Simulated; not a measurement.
Debugging energies of removing a hydrogen of BFGeH₄SSi, SMILES B[SiH]1[S][GeH]1[F] (unnamed code through its Python package).

The script reads `bfgeh4ssi.xyz`:
```text
9

B     1.39450    1.22030   -0.25190
Si    0.69290   -0.51720    0.15000
S    -0.61270   -0.48480    1.85090
Ge   -1.48870   -0.75250   -0.13940
F    -2.38900    0.69210   -0.66210
H     2.02930    1.45370   -1.21250
H     1.06550    2.18090    0.42260
H     1.59210   -1.69130    0.10230
H    -2.19540   -2.14750   -0.27700
```

`bfgeh4ssi_bde.py`:
```python
import dft

BASIS = "6-31G*"
XC = "r2scan"


def total_energy(molecule, charge=0, unpaired=0):
    calc = molecule.calculation().basis(gaussian=BASIS).functional(XC)
    if charge:
        calc = calc.charge(charge)
    if unpaired:
        calc = calc.spin("collinear", total=unpaired)
    report = calc.run(nproc=4).report
    if report["published_state_doubts"]:
        print("  doubts:", report["published_state_doubts"])
    return report["free_energy_ev"]

def without(molecule, index):
    rest = dft.Crystal.molecule()
    for i, site in enumerate(molecule.cartesian_sites):
        if i != index:
            rest = rest.atom(site.symbol, site.position_ang)
    return rest


def main() -> None:
    geometry = dft.Crystal.molecule_from_extxyz("bfgeh4ssi.xyz")

    whole = total_energy(geometry, 0)
    hydrogen = total_energy(dft.Crystal.molecule().atom("H", (0, 0, 0)), 0, 1)
    print(f"E(molecule) = {whole:.5f} eV, E(H) = {hydrogen:.5f} eV")
    for index in [6, 7, 8]:
        radical = total_energy(without(geometry, index), 0, 1)
        print(f"H{index}: homolysis {(radical + hydrogen - whole):.3f} eV")


if __name__ == "__main__":
    main()
```

Output of `python bfgeh4ssi_bde.py`:
```text
Traceback (most recent call last):
  File "bfgeh4ssi_bde.py", line 38, in <module>
    main()
    ~~~~^^
  File "bfgeh4ssi_bde.py", line 29, in main
    whole = total_energy(geometry, 0)
  File "bfgeh4ssi_bde.py", line 13, in total_energy
    report = calc.run(nproc=4).report
             ~~~~~~~~^^^^^^^^^
TypeError: Calculation.run() got an unexpected keyword argument 'nproc'
```

What is wrong, and how is it mended?

The fault: run() has no such keyword. Mended:

```diff
--- before
+++ after
@@ -12,3 +12,3 @@
         calc = calc.spin("collinear", total=unpaired)
-    report = calc.run(nproc=4).report
+    report = calc.run().report
     if report["published_state_doubts"]:
```

The mended script runs so:

Running `python bfgeh4ssi_bde.py` prints:
```text
E(molecule) = -78677.84670 eV, E(H) = -13.55744 eV
H6: homolysis 4.481 eV
H7: homolysis 3.476 eV
H8: homolysis 3.177 eV
```

Caveats:
- Total energies depend on the basis set; only differences at equal settings carry meaning.
- The geometry is a force-field or estimated start, not a minimum of this method, and the basis set is short of its limit. All parts are taken at fixed geometry, without zero-point energy.
- The whole script took 69 s on 1 thread of Arm Neoverse V1, on a shared host, peak memory 0.3 GiB.

(Lines on the test bed's own set-up are left out of the output.)
